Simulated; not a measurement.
# HfGe2: a Hf atom hops into a vacancy

One Hf atom is taken out of a 2×1×2 supercell of HfGe2. How high is the barrier for its neighbour Hf8, 3.74 Å away, to move into the hole? The program relaxes both ends, then the band.

All numbers below are computed with an electronic-structure code (DFT PBE, plane waves, PAW, scalar-relativistic, no spin polarisation).

**1. Starting point**

The cell holds 23 atoms (Ge16Hf7): a = 7.680 Å, b = 7.790 Å, c = 7.608 Å, α = 90.00°, β = 90.00°, γ = 75.73°.

The empty site lies at (3.84, 1.60, -2.84) Å, and Hf8 starts at (3.86, -1.62, -4.73) Å. All atoms were shaken by about 0.02 Å to break the symmetry.

The coordinates stand in the first input below.

**2. Relaxing the ends and the band**

crystal.atoms is the first end and neb.final_atoms the second, which differs in Hf8 alone.

Contents of input.yaml:

```yaml
crystal:
  lattice:
    - [7.679656, 0.0, 0.0]
    - [1.919914, -7.550031, 0.0]
    - [0.0, 0.0, -7.608]
  atoms:
    - { symbol: Hf, position: [0.05277584, 0.78611946, 0.37081822] }
    - { symbol: Hf, position: [0.44947466, 0.21329914, 0.12780689] }
    - { symbol: Ge, position: [0.37134472, 0.49880737, 0.37520123] }
    - { symbol: Ge, position: [0.12456866, 0.50104485, 0.12696433] }
    - { symbol: Ge, position: [0.22144456, 0.11596474, 0.3760479] }
    - { symbol: Ge, position: [0.28021139, 0.88021803, 0.12457129] }
    - { symbol: Hf, position: [0.05385898, 0.78465413, 0.87333977] }
    - { symbol: Hf, position: [0.44886157, 0.21489034, 0.62231412] }
    - { symbol: Ge, position: [0.3742907, 0.49936207, 0.87849382] }
    - { symbol: Ge, position: [0.12511279, 0.4948098, 0.62608931] }
    - { symbol: Ge, position: [0.21487357, 0.12122715, 0.86987592] }
    - { symbol: Ge, position: [0.27908032, 0.88123831, 0.62212856] }
    - { symbol: Hf, position: [0.94917212, 0.20553285, 0.12580893] }
    - { symbol: Ge, position: [0.87946745, 0.49977911, 0.37382539] }
    - { symbol: Ge, position: [0.62215695, 0.50510522, 0.12241198] }
    - { symbol: Ge, position: [0.71776752, 0.11511677, 0.3756199] }
    - { symbol: Ge, position: [0.78525219, 0.87865084, 0.12287474] }
    - { symbol: Hf, position: [0.5520576, 0.7881385, 0.8762397] }
    - { symbol: Hf, position: [0.95368079, 0.21032883, 0.62395322] }
    - { symbol: Ge, position: [0.87787523, 0.4957031, 0.87609501] }
    - { symbol: Ge, position: [0.62605144, 0.49795766, 0.62220854] }
    - { symbol: Ge, position: [0.72065741, 0.11726509, 0.87593958] }
    - { symbol: Ge, position: [0.7757669, 0.88437035, 0.62593198] }
kpoints:
  mp_grid: { grid: [2, 2, 2] }
magnetization:
  spin_polarized: false
scf:
  occupations: { method: cold, width: 0.15 }
hamiltonian:
  pseudopotentials: { kind: paw }
  xc: pbe
basis:
  ecutwfc: 420
neb:
  images: 3
  relax_end_points: true
  climbing: true
  f_tol: 0.05
  max_iterations: 40
  order_check: false
  final_atoms:
    - { symbol: Hf, position: [0.05277584, 0.78611946, 0.37081822] }
    - { symbol: Hf, position: [0.44947466, 0.21329914, 0.12780689] }
    - { symbol: Ge, position: [0.37134472, 0.49880737, 0.37520123] }
    - { symbol: Ge, position: [0.12456866, 0.50104485, 0.12696433] }
    - { symbol: Ge, position: [0.22144456, 0.11596474, 0.3760479] }
    - { symbol: Ge, position: [0.28021139, 0.88021803, 0.12457129] }
    - { symbol: Hf, position: [0.05385898, 0.78465413, 0.87333977] }
    - { symbol: Hf, position: [0.55308773, -0.2124237, 0.37281952] }
    - { symbol: Ge, position: [0.3742907, 0.49936207, 0.87849382] }
    - { symbol: Ge, position: [0.12511279, 0.4948098, 0.62608931] }
    - { symbol: Ge, position: [0.21487357, 0.12122715, 0.86987592] }
    - { symbol: Ge, position: [0.27908032, 0.88123831, 0.62212856] }
    - { symbol: Hf, position: [0.94917212, 0.20553285, 0.12580893] }
    - { symbol: Ge, position: [0.87946745, 0.49977911, 0.37382539] }
    - { symbol: Ge, position: [0.62215695, 0.50510522, 0.12241198] }
    - { symbol: Ge, position: [0.71776752, 0.11511677, 0.3756199] }
    - { symbol: Ge, position: [0.78525219, 0.87865084, 0.12287474] }
    - { symbol: Hf, position: [0.5520576, 0.7881385, 0.8762397] }
    - { symbol: Hf, position: [0.95368079, 0.21032883, 0.62395322] }
    - { symbol: Ge, position: [0.87787523, 0.4957031, 0.87609501] }
    - { symbol: Ge, position: [0.62605144, 0.49795766, 0.62220854] }
    - { symbol: Ge, position: [0.72065741, 0.11726509, 0.87593958] }
    - { symbol: Ge, position: [0.7757669, 0.88437035, 0.62593198] }
```

On the command line:

```bash
$ dft run input.yaml --threads 4 --pin off --max-ram 8192MiB --backend cpu --events-out ev --progress --plain --runs-dir out
```

Log, shortened:

```text
Warning: neb: disabling space-group detection — the band's intermediate images generally break the endpoint symmetry, so no spatial operation reduces the k-mesh or symmetrises the density, except that a semilocal band can use its path's symmetry ahead of convergence; time reversal is [...]
Warning: RAYON_NUM_THREADS=4 ignored (pool sized by the plan → 4); use --threads N
[...]
Pseudopotentials: kind: paw
Pseudopotential: Hf, paw, valence charge 26, recommended cutoff 420 eV (normal), Hf.paw
Pseudopotential: Ge, paw, valence charge 14, recommended cutoff 420 eV (normal), Ge.paw
Functional definition: PBE
[...]
parallel-image band execution: 3 concurrent image workers
NEB image 0
Crystal: 23 atoms, lattice volume = 441.124 Å³
Basis set: ecut = 420 eV, 8581 PW (Γ), exchange–correlation on 108×108×108 points (8 copies of the dense FFT grid, shifted against one another)
Bands: 244, of which v1, the nominal top of the filled ones, is band 203 counted from 1 (202 counted from 0)
Symmetry: 1 space group operations
k-points: 8
[...]
SCF iter   1: F=—  HF=-178777.589428 eV  |F-HF|=—  |Δ(HF+E_count)|=         —  Δρ=3.25e-3  dr2=1.13e-1  ethr=1.77e-3  ⟨swp⟩=5.1  Hψ=6062  notcnv=0  defer=22
[...]
NSCF: frozen V_eff on 8 k-points
NEB image 4
[...]
NSCF: frozen V_eff on 8 k-points
NEB end point (image 0): max|allowed force component| = 8.762e-1 eV/Å (the criterion of neb.relax_end_points is 1.000e-2)
NEB end point (image 4): max|allowed force component| = 1.062e0 eV/Å (the criterion of neb.relax_end_points is 1.000e-2)
NEB image 0, for its relaxation
[...]
NEB image 0, for its relaxation
[...]
NEB image 0, for its relaxation
[...]
NEB image 0, for its relaxation
[...]
SCF iter   3: F=—  HF=-178778.034019 eV  |F-HF|=—  |Δ(HF+E_count)|=   2.50e-2  S|Δr|=    0.00e0  Δρ=4.91e-4  dr2=3.25e-3  ethr=1.93e-5  ⟨swp⟩=2.0  Hψ=3301  notcnv=0  defer=247
```

**3. The log goes on**

The log, continued, shortened:

```text
SCF iter   4: F=—  HF=-178778.033366 eV  |F-HF|=—  |Δ(HF+E_count)|=   6.53e-4  S|Δr|=    0.00e0  Δρ=1.16e-4  dr2=1.84e-4  ethr=8.02e-7  ⟨swp⟩=2.0  Hψ=3257  notcnv=0  defer=247
[...]
NEB image 0, for its relaxation
[...]
NEB image 0, for its relaxation
[...]
NEB image 0, for its relaxation
[...]
NEB image 0
[...]
NSCF: frozen V_eff on 8 k-points
NEB end point (image 0): relaxed in 42 SCF iterations, 0.454257 eV lower, largest move of an atom 0.180 Å; not tested for a saddle point
NEB image 4, for its relaxation
[...]
NEB image 4, for its relaxation
[...]
NEB image 4, for its relaxation
[...]
NEB image 4, for its relaxation
[...]
NEB image 4, for its relaxation
[...]
NEB image 4, for its relaxation
[...]
NEB image 4, for its relaxation
[...]
SCF iter   5: F=—  HF=-178778.036485 eV  |F-HF|=—  |Δ(HF+E_count)|=   1.24e-7  S|Δr|=    0.00e0  Δρ=5.29e-6  dr2=1.55e-7  ethr=4.23e-10  ⟨swp⟩=2.0  Hψ=3279  notcnv=0  defer=96
```

**4. More of the same log**

Output, continued, shortened:

```text
SCF iter   6: F=-178778.036485 eV  HF=-178778.036485 eV  |F-HF|=1.63e-9  |Δ(HF+E_count)|=   1.17e-8  S|Δr|=    0.00e0  Δρ=1.56e-6  dr2=7.09e-9  ethr=2.46e-11  ⟨swp⟩=4.0  Hψ=6186  notcnv=0
[...]
NEB image 4
[...]
NSCF: frozen V_eff on 8 k-points
NEB end point (image 4): relaxed in 44 SCF iterations, 0.391565 eV lower, largest move of an atom 0.159 Å; not tested for a saddle point
NEB image 1
[...]
NEB image 2
[...]
NEB image 3
[...]
SCF iter   8: F=-178774.696717 eV  HF=-178774.696717 eV  |F-HF|=2.58e-8  |Δ(HF+E_count)|=   3.03e-8  S|Δr|=    0.00e0  Δρ=2.86e-6  dr2=5.06e-8  ethr=2.46e-11  ⟨swp⟩=4.0  Hψ=6188  notcnv=0
[...]
NEB iter   1: max|band force component| = 5.017e0 eV/Å  barrier→ = 7.8891 eV  barrier← = 7.8891 eV  Δτ_max = 0.2000 Å  (44 SCF iters)
[...]
    - { symbol: Hf, position: [0.9474417128027111, 0.2047090562437647, 0.10139118030455598] }
    - { symbol: Ge, position: [0.8599324831068991, 0.5237931192868116, 0.3724331062694614] }
    - { symbol: Ge, position: [0.6295327613166601, 0.5051235320332823, 0.12373614743628983] }
    - { symbol: Ge, position: [0.7274170527565166, 0.15880759632256697, 0.3543295267388643] }
    - { symbol: Ge, position: [0.7671635437093883, 0.884444936977976, 0.14252591428219577] }
    - { symbol: Hf, position: [0.5528493315375973, 0.7901947051721877, 0.8835820475061593] }
    - { symbol: Hf, position: [0.943776061140284, 0.20592142886480544, 0.6233894040911818] }
    - { symbol: Ge, position: [0.8755511176313501, 0.4986317553505547, 0.8738981695185505] }
    - { symbol: Ge, position: [0.6220596366620808, 0.4893711602270962, 0.6254195465577138] }
    - { symbol: Ge, position: [0.7015863693074896, 0.11569574587548968, 0.8510862839940949] }
    - { symbol: Ge, position: [0.809631692432921, 0.83500484752482, 0.6409398384493258] }
```

Run time: 13 min. Hardware: 4 threads of Arm Neoverse V1, shared host; peak memory 3.8 GiB.

**5. What the band shows**

Images 0 and 4 are the ends. Energies count from image 0; the path length is the program's own measure over all atoms.

| image | path (Å) | energy (eV) | Hf8 x y z (Å) | band force (eV/Å) |
| --- | --- | --- | --- | --- |
| 0 | 0.000 | 0.0000 | 3.85 -1.59 -4.77 | - |
| 1 | 1.061 | 2.0715 | 3.84 -0.82 -4.36 | 0.040 |
| 2* | 2.121 | 3.9698 | 3.84 0.01 -3.80 | 0.017 |
| 3 | 3.181 | 2.0714 | 3.84 0.84 -3.24 | 0.038 |
| 4 | 4.242 | 0.0000 | 3.83 1.60 -2.83 | - |

The star marks the climbing image.

image, energy (eV) and a bar:
```
        0      0.000 
        1      2.072 ################
        2      3.970 ##############################
        3      2.071 ################
        4      0.000
```

The top of the band by iteration:

```csv
iteration,highest image above image 0 (eV),largest band force (eV/Å)
1,7.8891,5.017
2,5.0572,1.283
3,4.1849,0.527
4,4.0138,0.264
5,3.9777,0.083
6,3.9709,0.035
7,3.9698,0.040
```

Positions of all images (Å):

```xyz
23
Lattice="7.680 0.000 0.000 1.920 -7.550 0.000 0.000 0.000 -7.608" Properties=species:S:1:pos:R:3 pbc="T T T" image=0 dE=0.0000
Hf    1.919   -5.948   -2.849
Hf    3.853   -1.587   -0.928
Ge    3.879   -3.856   -2.849
Ge    1.934   -3.750   -0.944
Ge    1.955   -0.909   -2.850
Ge    3.937   -6.595   -1.031
Hf    1.925   -5.999   -6.654
Hf    3.853   -1.587   -4.771
Ge    3.819   -3.768   -6.654
Ge    1.934   -3.750   -4.755
Ge    1.872   -0.824   -6.654
Ge    3.937   -6.595   -4.668
Hf    7.665   -1.621   -1.002
Ge    7.639   -3.882   -2.850
Ge    5.776   -3.815   -0.971
Ge    5.731   -0.878   -2.850
Ge    7.571   -6.579   -1.023
Hf    5.751   -5.967   -6.654
Hf    7.665   -1.621   -4.697
Ge    7.692   -3.744   -6.654
Ge    5.776   -3.816   -4.728
Ge    5.805   -0.813   -6.654
Ge    7.571   -6.578   -4.676
23
Lattice="7.680 0.000 0.000 1.920 -7.550 0.000 0.000 0.000 -7.608" Properties=species:S:1:pos:R:3 pbc="T T T" image=1 dE=2.0715
Hf    1.946   -5.936   -2.854
Hf    3.848   -1.560   -0.911
Ge    3.894   -3.828   -2.874
Ge    1.918   -3.770   -0.951
Ge    1.790   -1.125   -2.732
Ge    3.960   -6.638   -1.086
Hf    1.942   -5.981   -6.740
Hf    3.837   -0.823   -4.364
Ge    3.800   -3.730   -6.690
Ge    1.971   -3.619   -4.778
Ge    1.949   -0.845   -6.576
Ge    3.803   -6.449   -4.781
Hf    7.663   -1.589   -0.806
Ge    7.621   -3.935   -2.862
Ge    5.795   -3.833   -0.967
Ge    5.873   -1.050   -2.725
Ge    7.607   -6.655   -1.038
Hf    5.748   -5.959   -6.702
Hf    7.654   -1.593   -4.733
Ge    7.692   -3.769   -6.656
Ge    5.726   -3.720   -4.749
Ge    5.695   -0.868   -6.546
Ge    7.722   -6.400   -4.765
23
Lattice="7.680 0.000 0.000 1.920 -7.550 0.000 0.000 0.000 -7.608" Properties=species:S:1:pos:R:3 pbc="T T T" image=2 dE=3.9698
Hf    1.958   -5.980   -2.858
Hf    3.838   -1.568   -0.879
Ge    3.884   -3.840   -2.843
Ge    1.919   -3.770   -0.953
Ge    1.780   -1.230   -2.725
Ge    3.991   -6.661   -1.126
Hf    1.932   -5.989   -6.830
Hf    3.841    0.008   -3.801
Ge    3.796   -3.721   -6.660
Ge    1.991   -3.580   -4.768
Ge    2.011   -0.856   -6.517
Ge    3.710   -6.335   -4.905
Hf    7.669   -1.546   -0.771
Ge    7.610   -3.955   -2.833
Ge    5.804   -3.814   -0.941
Ge    5.891   -1.199   -2.696
Ge    7.590   -6.678   -1.084
Hf    5.763   -5.966   -6.722
Hf    7.643   -1.555   -4.743
Ge    7.681   -3.765   -6.649
Ge    5.717   -3.695   -4.758
Ge    5.610   -0.874   -6.475
Ge    7.821   -6.304   -4.876
23
Lattice="7.680 0.000 0.000 1.920 -7.550 0.000 0.000 0.000 -7.608" Properties=species:S:1:pos:R:3 pbc="T T T" image=3 dE=2.0714
Hf    1.947   -5.941   -2.868
Hf    3.853   -1.575   -0.900
Ge    3.875   -3.814   -2.852
Ge    1.909   -3.765   -0.945
Ge    1.879   -1.134   -2.836
Ge    3.906   -6.666   -1.055
Hf    1.938   -5.946   -6.795
Hf    3.844    0.839   -3.237
Ge    3.805   -3.701   -6.634
Ge    1.980   -3.599   -4.740
Ge    1.993   -0.879   -6.563
Ge    3.728   -6.484   -4.876
Hf    7.659   -1.553   -0.861
Ge    7.630   -3.915   -2.823
Ge    5.801   -3.804   -0.911
Ge    5.798   -1.085   -2.820
Ge    7.652   -6.689   -1.025
Hf    5.753   -5.975   -6.691
Hf    7.655   -1.598   -4.747
Ge    7.683   -3.764   -6.650
Ge    5.707   -3.706   -4.727
Ge    5.640   -0.897   -6.515
Ge    7.811   -6.409   -4.869
23
Lattice="7.680 0.000 0.000 1.920 -7.550 0.000 0.000 0.000 -7.608" Properties=species:S:1:pos:R:3 pbc="T T T" image=4 dE=0.0000
Hf    1.936   -5.913   -2.904
Hf    3.849   -1.567   -0.948
Ge    3.825   -3.719   -2.874
Ge    1.909   -3.791   -0.948
Ge    2.030   -0.957   -2.925
Ge    3.795   -6.721   -0.947
Hf    1.936   -5.913   -6.599
Hf    3.828    1.603   -2.830
Ge    3.826   -3.719   -6.630
Ge    1.962   -3.653   -4.752
Ge    2.030   -0.958   -6.578
Ge    3.870   -6.656   -4.752
Hf    7.676   -1.535   -0.948
Ge    7.666   -3.784   -2.847
Ge    5.781   -3.766   -0.948
Ge    5.664   -0.939   -2.932
Ge    7.729   -6.708   -0.948
Hf    5.748   -5.947   -6.673
Hf    7.681   -1.586   -4.752
Ge    7.666   -3.784   -6.657
Ge    5.722   -3.679   -4.752
Ge    5.664   -0.938   -6.571
Ge    7.645   -6.624   -4.752
```

**6. Outcome**

| quantity | value |
| --- | --- |
| relaxation of the ends | 0.454 eV lower, moves up to 0.18 Å; 0.392 eV lower, moves up to 0.16 Å |
| barrier forwards | 3.97 eV |
| barrier backwards | 3.97 eV |
| second end relative to first | 0.000 eV |
| highest image | 2 of 0 to 4, climbing |
| band iterations | 7 |

The barrier from the first end is 3.97 eV, 154 times kT at 300 K, which at an assumed attempt frequency of 10^13 s⁻¹ means a rate near 10^-54 s⁻¹. The ends differ by 1 meV at most. The input switches the test of curvatures off, so the top was not shown to be a first-order saddle. In 23 atoms the vacancy feels its images, and neither cell size nor mesh was tested.
